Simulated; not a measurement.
I need a relaxed scan of one distance of GeH3O2, SMILES [O][GeH2][OH]. Use the DFT code, driven from Python. Use (for the species named): B3LYP, def2-SVP basis, multiplicity 2.

```xyz
6

O    -1.6423   -0.4270    0.6875
Ge   -0.2735    0.1755   -0.2562
O     1.1538    0.1156    0.7677
H     0.0074   -0.7263   -1.4934
H    -0.5016    1.6292   -0.7442
H     1.2982   -0.8309    0.9924
```

Script `relaxed_scan.py`:
```python
"""One bond of GeH3O2 held at set lengths while the rest relaxes."""

from dataclasses import dataclass

import dft as az
from ase import Atoms
import numpy as np


@dataclass(frozen=True)
class Settings:
    basis_set: str = "def2-SVP"
    functional: str = "b3lyp"


settings = Settings()

atoms = Atoms(["O", "Ge", "O", "H", "H", "H"], positions=[
    (-1.6423, -0.427, 0.6875),
    (-0.2735, 0.1755, -0.2562),
    (1.1538, 0.1156, 0.7677),
    (0.0074, -0.7263, -1.4934),
    (-0.5016, 1.6292, -0.7442),
    (1.2982, -0.8309, 0.9924),
])
geometry = az.Crystal.molecule_from_ase(atoms)

base = (
    geometry.calculation()
    .basis(gaussian=settings.basis_set)
    .functional(settings.functional)
    .spin("collinear", total=1)
)
symbols = [site.symbol for site in geometry.cartesian_sites]
pairs = [(0, 1), (1, 2), (1, 3), (1, 4), (2, 5)]
print("held (A)   E (eV)        ", "  ".join(f"{symbols[i]}{i}-{symbols[j]}{j}" for i, j in pairs))
for length in [0.9, 0.98, 1.06, 1.18, 1.33]:
    summary = base.relax(constraints=[az.DistanceConstraint((2, 5), at=length)], force_tolerance=0.02, max_steps=60).run(threads=1).report
    xyz = np.array(summary["positions_ang"])
    print(f"{length:6.2f} {summary['free_energy_ev']:14.5f}  ", "  ".join(f"{np.linalg.norm(xyz[i] - xyz[j]):.3f}" for i, j in pairs))
```

Running `python relaxed_scan.py` prints:
```text
held (A)   E (eV)         O0-Ge1  Ge1-O2  Ge1-H3  Ge1-H4  O2-H5
DeckWarning: relax.constraints: the input's atoms, or those drawn, lie off the distances that are held; a relaxation that starts there is brought onto them ahead of its first SCF, by positions alone, an atom by 4.17e-2 Å at the most. With the symmetry detection on, the symmetry is detected on the input's atoms as so [...]
  0.90   -60650.45342   1.799  1.776  1.546  1.532  0.900
  0.98   -60650.58339   1.799  1.780  1.546  1.533  0.980
  1.06   -60650.40888   1.799  1.782  1.546  1.534  1.060
  1.18   -60649.85736   1.799  1.785  1.546  1.535  1.180
  1.33   -60648.98739   1.799  1.788  1.547  1.537  1.330
```
(Warnings from the package without file and line, shortened, repeats left out.)

What to keep in mind:
- Total energies depend on the basis set; only differences at equal settings carry meaning.
- The energies are electronic: no zero-point or thermal terms, and the basis set is short of its limit.
- The run takes the species as open-shell (spin multiplicity 2), which needn't be its ground state.
- b3lyp holds the VWN-RPA fit, as in Gaussian; the form of ORCA and Turbomole is b3lyp5.
- Run time: 3.7 min on 1 thread of Arm Neoverse V2 (shared host), peak memory 0.29 GiB.
